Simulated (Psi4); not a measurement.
# SnH4 (SMILES [SnH4]): MP3/def2-SVPD (core potential)

What is the vertical ionisation energy of SnH4 at MP3/def2-SVPD (core potential)? 

Program for the calculation: Psi4 1.11.

4 further runs of the same task are left out: 2 that didn't finish, 2 set aside as unsound or not needed.

## (1) The system as given

SnH4 has 5 atoms, charge 0, and is taken as a singlet. SMILES: `[SnH4]`. The shape is that of a PBE0-D4/def2-TZVP optimisation.

Bond lengths: Sn1–H2 1.704 Å, Sn1–H3 1.704 Å, Sn1–H4 1.704 Å, Sn1–H5 1.704 Å. Angles: H2–Sn1–H3 109.5°, H2–Sn1–H4 109.5°, H2–Sn1–H5 109.5°, H3–Sn1–H4 109.5°, H3–Sn1–H5 109.5°, H4–Sn1–H5 109.5°.

## (2) The energy at MP3/def2-SVPD (core potential)

The input, h4sn.json:

```json
{
 "schema_name": "qcschema_input",
 "schema_version": 1,
 "molecule": {
  "schema_name": "qcschema_molecule",
  "schema_version": 2,
  "symbols": ["Sn", "H", "H", "H", "H"],
  "geometry": [5.669e-05, 1.89e-05, 7.559e-05, 1.55698315, -1.61284345, 2.31102167, -2.95479467, 0.76235331, 1.02638585, -0.22073891, -1.84174598, -2.63142473, 1.61849373, 2.69217943, -0.70607727],
  "molecular_charge": 0,
  "molecular_multiplicity": 1,
  "fix_symmetry": "c1",
  "fix_com": true,
  "fix_orientation": true
 },
 "driver": "energy",
 "model": {
  "method": "mp3",
  "basis": "def2-SVPD"
 },
 "keywords": {
  "puream": true,
  "e_convergence": 1e-09,
  "d_convergence": 1e-08,
  "scf_type": "pk",
  "num_frozen_docc": 4,
  "mp_type": "conv"
 }
}
```

On the command line:

```console
psi4 --qcschema h4sn.json -n 1 --memory 1600MB
```

stdout:

```text
[...]
    !!!  WARNING: ECP capability is in beta. Please check occupations closely.  !!!
[...]
  Running in c1 symmetry.
[...]
  Nuclear repulsion =   28.473969962432189
[...]
  Multiplicity = 1
[...]
  Nalpha       = 13
  Nbeta        = 13
[...]
    Number of basis functions: 64
[...]
   @RHF iter   1:  -215.59380479134603   -1.48410e+00   4.30149e-03 DIIS/ADIIS
[...]
   @RHF iter   9:  -215.63336040240236   -2.07478e-12   2.33991e-09 DIIS
[...]
    Orbital Energies [Eh]
    ---------------------
    Doubly Occupied:
       1A     -5.864323     2A     -4.053239     3A     -4.053237
       4A     -4.053236     5A     -1.321901     6A     -1.321899
       7A     -1.321899     8A     -1.315321     9A     -1.315318
      10A     -0.680651    11A     -0.446800    12A     -0.446785
      13A     -0.446747
[...]
  @RHF Final Energy:  -215.63336040240236
   => Energetics <=
    Nuclear Repulsion Energy =             28.4739699624321894
    One-Electron Energy =                -434.9319497213664931
    Two-Electron Energy =                 190.8246193565319402
    Total Energy =                       -215.6333604024023600
[...]
 Multipole Moments:
 ------------------------------------------------------------------------------------
     Multipole            Electronic (a.u.)      Nuclear  (a.u.)        Total (a.u.)
 ------------------------------------------------------------------------------------
 L = 1.  Multiply by 2.5417464519 to convert [e a0] to [Debye]
 Dipole X            :         -0.0011216            0.0011905            0.0000689
 Dipole Y            :         -0.0003169            0.0003591            0.0000423
 Dipole Z            :         -0.0015259            0.0015685            0.0000426
 Magnitude           :                                                    0.0000914
[...]
	SCS-MP2 Total Energy (a.u.)        :  -215.78121376301451
	SOS-MP2 Total Energy (a.u.)        :  -215.78525453828249
[...]
	SOS-PI-MP2 Total Energy (a.u.)     :  -215.79693870258097
[...]
	MP2 Total Energy (a.u.)            :  -215.77313221247857
[...]
	SCS-MP3 Total Energy (a.u.)        :  -215.78708911315925
[...]
	MP3 Total Energy (a.u.)            :  -215.79663361305751
[...]
```

The result, in JSON:

```text
{
 "driver": "energy",
 "model": {
  "method": "mp3",
  "basis": "def2-SVPD"
 },
 "success": true,
 "return_result": -215.7966336130575,
 "properties": {
  "calcinfo_nbasis": 64,
  "calcinfo_nmo": 64,
  "calcinfo_nalpha": 13,
  "calcinfo_nbeta": 13,
  "calcinfo_natom": 5,
  "nuclear_repulsion_energy": 28.47396996243219,
  "return_energy": -215.7966336130575,
  "scf_one_electron_energy": -434.9319497213665,
  "scf_two_electron_energy": 190.82461935653194,
  "scf_dipole_moment": [6.889110785612829e-05, 4.2258669141745364e-05, 4.260251655127667e-05],
  "scf_total_energy": -215.63336040240236,
  "scf_iterations": 9,
  "mp2_same_spin_correlation_energy": -0.022930167091489057,
  "mp2_opposite_spin_correlation_energy": -0.11684164298472131,
  "mp2_singles_energy": 0.0,
  "mp2_doubles_energy": -0.13977181007621037,
  "mp2_correlation_energy": -0.13977181007621198,
  "mp2_total_energy": -215.77313221247857
 }
}
```

It took 3.6 s on 1 thread of Intel Xeon 6975P-C (Granite Rapids), shared host; peak memory 0.31 GiB.

## (3) The doublet cation at the same level

The input, calc.py:

```python
import psi4

psi4.set_memory('1600 MB')
psi4.set_num_threads(1)
psi4.set_output_file('run.log', False)

mol = psi4.geometry("""
1 2
Sn     0.000030     0.000010     0.000040
H      0.823920    -0.853480     1.222940
H     -1.563610     0.403420     0.543140
H     -0.116810    -0.974610    -1.392490
H      0.856470     1.424640    -0.373640
symmetry c1
""")

options = {'basis': 'def2-SVPD', 'reference': 'uhf', 'puream': True, 'e_convergence': 1e-09, 'd_convergence': 1e-08, 'scf_type': 'pk', 'num_frozen_docc': 4, 'maxiter': 100, 'mp_type': 'conv'}
psi4.set_options(options)

result, w = psi4.energy('mp3', return_wfn=True)
print(f'mp3 energy: {result:.10f} Eh')
for k, v in sorted(psi4.core.scalar_variables().items()):
    print(f'{k:45s} {v:18.10f}')
```

On the command line:

```console
python calc.py
```

run.log:

```text
[...]
    !!!  WARNING: ECP capability is in beta. Please check occupations closely.  !!!
[...]
  Running in c1 symmetry.
[...]
  Nuclear repulsion =   28.473969965174199
[...]
  Multiplicity = 2
[...]
  Nalpha       = 13
  Nbeta        = 12
[...]
    Number of basis functions: 64
[...]
   @UHF iter   1:  -215.18661111947171   -1.07628e+00   3.39163e-03 DIIS/ADIIS
[...]
   @UHF iter  28:  -215.23083265386117   -3.64366e-11   7.32949e-09 DIIS
[...]
   @S^2 Observed:                7.631094195E-01
[...]
    Orbital Energies [Eh]
    ---------------------
    Alpha Occupied:
       1A     -6.140996     2A     -4.340067     3A     -4.324190
       4A     -4.324188     5A     -1.613061     6A     -1.598214
       7A     -1.598205     8A     -1.584887     9A     -1.584880
      10A     -1.008116    11A     -0.815233    12A     -0.685607
      13A     -0.685474
    Alpha Virtual:
      14A     -0.123003    15A     -0.097484    16A     -0.097471
      17A     -0.095601    18A     -0.036959    19A     -0.036935
      20A     -0.019359    21A     -0.001341    22A      0.031538
      23A      0.033481    24A      0.080228    25A      0.081026
[...]
  @UHF Final Energy:  -215.23083265386117
   => Energetics <=
    Nuclear Repulsion Energy =             28.4739699651741986
    One-Electron Energy =                -427.8036990489598566
    Two-Electron Energy =                 184.0988964299244799
    Total Energy =                       -215.2308326538611709
  UHF NO Occupations:
  HONO-2 :   11  A 1.9991002
  HONO-1 :   12  A 1.9952605
[...]
 Multipole Moments:
 ------------------------------------------------------------------------------------
     Multipole            Electronic (a.u.)      Nuclear  (a.u.)        Total (a.u.)
 ------------------------------------------------------------------------------------
 L = 1.  Multiply by 2.5417464519 to convert [e a0] to [Debye]
 Dipole X            :          0.4540358           -0.0002235            0.4538123
 Dipole Y            :         -0.4694845           -0.0001043           -0.4695889
 Dipole Z            :          0.6730812           -0.0003129            0.6727683
 Magnitude           :                                                    0.9375908
[...]
	SCS-MP2 Total Energy (a.u.)        :  -215.35284751456598
	SOS-MP2 Total Energy (a.u.)        :  -215.35588476516642
[...]
	SOS-PI-MP2 Total Energy (a.u.)     :  -215.36550415834375
[...]
	MP2 Total Energy (a.u.)            :  -215.34677301336515
[...]
	SCS-MP3 Total Energy (a.u.)        :  -215.35784881363685
[...]
	MP3 Total Energy (a.u.)            :  -215.36677820964866
[...]
```

It took 4.5 s on 1 thread of Intel Xeon 6975P-C (Granite Rapids), shared host; peak memory 0.32 GiB.

## (4) Outcome

At MP3/def2-SVPD (core potential), 4 core orbitals frozen:

| quantity | value |
| --- | --- |
| singlet SnH4: total energy | -215.79663 Eh |
| singlet SnH4: HOMO energy (Hartree–Fock orbitals) | -12.16 eV |
| singlet SnH4: LUMO energy (Hartree–Fock orbitals) | 1.73 eV |
| singlet SnH4: HOMO–LUMO gap (Hartree–Fock orbitals) | 13.88 eV |
| singlet SnH4: correlation energy (4 core orbitals frozen) | -163.3 mEh |
| doublet cation: total energy | -215.36678 Eh |
| doublet cation: HOMO energy (Hartree–Fock orbitals) (highest over α and β) | -18.06 eV |
| doublet cation: LUMO energy (Hartree–Fock orbitals) (lowest over α and β) | -9.92 eV |
| doublet cation: correlation energy (4 core orbitals frozen) | -135.9 mEh |
| doublet cation: ⟨S²⟩ of the reference determinant | 0.763 |
| vertical ionisation energy (to the doublet cation) | 11.697 eV |

What this shows: The vertical ionisation energy comes to 11.70 eV (270 kcal/mol).
